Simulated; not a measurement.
**triplet CH3F2Y at 5 levels**

Aim: a comparison of 5 runs (UHF/STO-3G, U-revPBE/def2-SVP, UBLYP/def2-SVP, USVWN5/def2-SVP, UMP2/def2-SVP) of triplet CH3F2Y. 

Program for the calculation: unnamed code.

**1. The molecule**

CH3F2Y: 7 atoms, total charge 0, spin state triplet. SMILES of the parent species: `[CH3][Y]([F])[F]`. Geometry: relaxed at PBE0-D4/def2-TZVP. That shape belongs to the parent species and isn't relaxed for this state.

Bond lengths: C1–Y2 2.350 Å, Y2–F3 1.993 Å, Y2–F4 1.993 Å, C1–H5 1.097 Å, C1–H6 1.097 Å, C1–H7 1.101 Å. Angles: C1–Y2–F3 115.1°, C1–Y2–F4 115.0°, F3–Y2–F4 120.7°, Y2–C1–H5 112.5°, Y2–C1–H6 113.0°, Y2–C1–H7 112.3°, H5–C1–H6 106.9°, H5–C1–H7 105.7°, H6–C1–H7 105.9°.

**2. A single-point energy at UHF/STO-3G (run 1)**

Input file molecule.yaml:

```yaml
crystal:
  periodic: [false, false, false]
  atoms:
    - {symbol: C, position_ang: [-0.388500, 0.975000, -0.242800]}
    - {symbol: Y, position_ang: [0.638200, -1.121100, 0.034700]}
    - {symbol: F, position_ang: [1.982200, -1.218300, 1.503800]}
    - {symbol: F, position_ang: [-0.517500, -2.688400, -0.391800]}
    - {symbol: H, position_ang: [-1.483500, 0.906700, -0.267600]}
    - {symbol: H, position_ang: [-0.131700, 1.686600, 0.551600]}
    - {symbol: H, position_ang: [-0.099200, 1.459500, -1.187800]}
basis:
  gaussian: {orbitals: STO-3G}
magnetization: {spin_polarized: true, initial_magnetization: 2}
hamiltonian: {xc: hf}
accuracy: high
output: {orbitals: {seedname: orbitals}}
```

Launch:

```console
$ dft run molecule.yaml --threads 1 --pin off --max-ram 2610MiB --events-out events.jsonl --progress --plain --runs-dir runs
```

The log of the run:

```text
Warning: RAYON_NUM_THREADS=1 ignored (pool sized by the plan → 1); use --threads N
Functional definition: HF
  name "HF"
  exchange = exact_x
  correlation = 0
876 factors; integrals over basis functions are off by at most 3.9e-9 eV
mean field evaluation 1: about -96125.7759 eV, gradient 2.1e1 eV
mean field evaluation 2: about -96125.8598 eV, gradient 2.1e1 eV
mean field evaluation 4: about -96130.5187 eV, gradient 2.6e0 eV
mean field evaluation 8: about -96130.6925 eV, gradient 2.8e-3 eV
mean field evaluation 16: about -96123.0218 eV, gradient 9.5e0 eV
mean field evaluation 32: about -96129.2100 eV, gradient 1.2e0 eV
mean field evaluation 64: about -96127.5179 eV, gradient 4.1e0 eV
mean field -96130.69009202 eV, -3532.7377011597 hartree, gradient 1.6e-8 eV, S^2 2.012372; 0 other end points of the search recorded, 0 dependent functions left out
reference -96130.69009202 eV, -3532.7377011597 hartree; 34, 32 occupied and 11, 13 virtual orbitals, 876 factors
Total energy: -96130.69009202 eV, -3532.7377011597 hartree
```

It took 2 s on 1 thread of Arm Neoverse V2, shared host; peak memory 0.14 GiB.

**3. A single-point energy at U-revPBE/def2-SVP (core potential) (run 2)**

Input file in.yaml:

```yaml
crystal:
  periodic: [false, false, false]
  atoms:
    - symbol: C
      position_ang: [-0.388500, 0.975000, -0.242800]
    - symbol: "Y"
      position_ang: [0.638200, -1.121100, 0.034700]
    - symbol: F
      position_ang: [1.982200, -1.218300, 1.503800]
    - symbol: F
      position_ang: [-0.517500, -2.688400, -0.391800]
    - symbol: H
      position_ang: [-1.483500, 0.906700, -0.267600]
    - symbol: H
      position_ang: [-0.131700, 1.686600, 0.551600]
    - symbol: H
      position_ang: [-0.099200, 1.459500, -1.187800]
basis:
  gaussian: {orbitals: def2-SVP}
magnetization: {spin_polarized: true, initial_magnetization: 2}
hamiltonian: {xc: {name: revPBE}}
accuracy: high
output: {orbitals: {seedname: orbitals}}
```

Launch:

```console
$ dft run in.yaml --threads 1 --pin off --max-ram 2610MiB --events-out events.jsonl --progress --plain --runs-dir runs
```

The log of the run:

```text
Warning: RAYON_NUM_THREADS=1 ignored (pool sized by the plan → 1); use --threads N
Functional definition: revPBE
  name "revPBE"
  parameter kappa = 1.245
  parameter beta = 0.06672455060314922
  exchange = pbe_x(kappa = kappa, mu = beta*pi^2/3)
  correlation = pbe_c(beta = beta)
1951 factors; integrals over basis functions are off by at most 1.4e-8 eV
mean field evaluation 1: about -7550.0071 eV, gradient 4.3e1 eV
mean field evaluation 2: about -7474.2651 eV, gradient 1.5e2 eV
mean field evaluation 4: about -7556.5828 eV, gradient 1.2e1 eV
mean field evaluation 8: about -7557.1997 eV, gradient 2.6e-1 eV
mean field evaluation 16: about -7557.2001 eV, gradient 3.6e-4 eV
mean field evaluation 32: about -7556.0674 eV, gradient 3.0e0 eV
mean field -7557.20013116 eV, -277.7219823660 hartree, gradient 5.3e-8 eV, S^2 2.003123; 5 other end points of the search recorded, 0 dependent functions left out
reference -7557.20013780 eV, -277.7219826098 hartree; 20, 18 occupied and 68, 70 virtual orbitals, 1951 factors
Total energy: -7557.20013780 eV, -277.7219826098 hartree
```

Wall time 18 s (1 thread of Arm Neoverse V2, shared host); peak memory 0.34 GiB.

Runs 3 to 4 aren't shown in full; the table further down has their settings and results.

**4. The energy at UMP2/def2-SVP (core potential) (run 5)**

Input file job.yaml:

```yaml
crystal:
  periodic: [false, false, false]
  atoms:
    - {symbol: C, position_ang: [-0.388500, 0.975000, -0.242800]}
    - {symbol: "Y", position_ang: [0.638200, -1.121100, 0.034700]}
    - {symbol: F, position_ang: [1.982200, -1.218300, 1.503800]}
    - {symbol: F, position_ang: [-0.517500, -2.688400, -0.391800]}
    - {symbol: H, position_ang: [-1.483500, 0.906700, -0.267600]}
    - {symbol: H, position_ang: [-0.131700, 1.686600, 0.551600]}
    - {symbol: H, position_ang: [-0.099200, 1.459500, -1.187800]}
basis:
  gaussian:
    orbitals: def2-SVP
magnetization:
  spin_polarized: true
  initial_magnetization: 2
correlation:
  method: mp2
  frozen_orbitals: {C: 1, F: 1, H: 0, "Y": 0}
accuracy: high
```

Launch:

```console
$ dft run job.yaml --threads 1 --pin off --max-ram 2610MiB --events-out events.jsonl --progress --plain --runs-dir runs
```

The log of the run:

```text
Warning: RAYON_NUM_THREADS=1 ignored (pool sized by the plan → 1); use --threads N
[... 4 set-up lines as earlier in the session ...]
1951 factors; integrals over basis functions are off by at most 1.4e-8 eV
mean field evaluation 1: about -7511.5084 eV, gradient 3.4e1 eV
mean field evaluation 2: about -7511.5806 eV, gradient 3.4e1 eV
mean field evaluation 4: about -7516.7220 eV, gradient 2.8e0 eV
mean field evaluation 8: about -7516.9701 eV, gradient 2.0e-1 eV
mean field evaluation 16: about -7516.9717 eV, gradient 2.4e-8 eV
mean field -7516.97173439 eV, -276.2436160522 hartree, gradient 2.7e-8 eV, S^2 2.008290; 2 other end points of the search recorded, 0 dependent functions left out
3 core orbitals not correlated: weight in the atoms' cores, before any rotation towards them, 1.000 or more for the frozen orbitals, at most 0.000 for the correlated occupied ones
reference -7516.97173439 eV, -276.2436160522 hartree; 17, 15 occupied and 68, 70 virtual orbitals, 1951 factors
second order -18.46662141 eV of doubles, -0.00000000 eV of singles
Total energy: -7535.43835579 eV, -276.9222518719 hartree
```

It took 4.5 s on 1 thread of Arm Neoverse V2, shared host; peak memory 0.28 GiB.

**5. The series**

```
run                               level  core potential  frozen core orbitals   energy (Eh)  HOMO energy (eV)   ⟨S²⟩  wall time
  1                          UHF/STO-3G            none                     –  -3532.737701             -3.03  2.012        2 s
  2  U-revPBE/def2-SVP (core potential)        def2-SVP                     –   -277.721983             -3.08  2.003       18 s
  3     UBLYP/def2-SVP (core potential)        def2-SVP                     –   -277.698148             -2.96  2.002       18 s
  4    USVWN5/def2-SVP (core potential)        def2-SVP                     –   -276.004517             -3.20  2.002      9.3 s
  5      UMP2/def2-SVP (core potential)        def2-SVP                     3   -276.922252                 –  2.008      4.5 s
```

**6. Outcome**

```
                                          quantity          value
                               run 5: total energy  -276.92225 Eh
run 5: correlation energy (3 core orbitals frozen)     -678.6 mEh
          run 5: ⟨S²⟩ of the reference determinant          2.008
```

What this shows: Totals of different functionals can't be ranked against each other. Some runs of one species differ in core potentials or relativity; totals across that change don't compare. In run 1 the basis is minimal, so the values are rough. In run 1 relativity is left out where basis or elements ask for it. All runs together took 51 s, the longest 18 s.
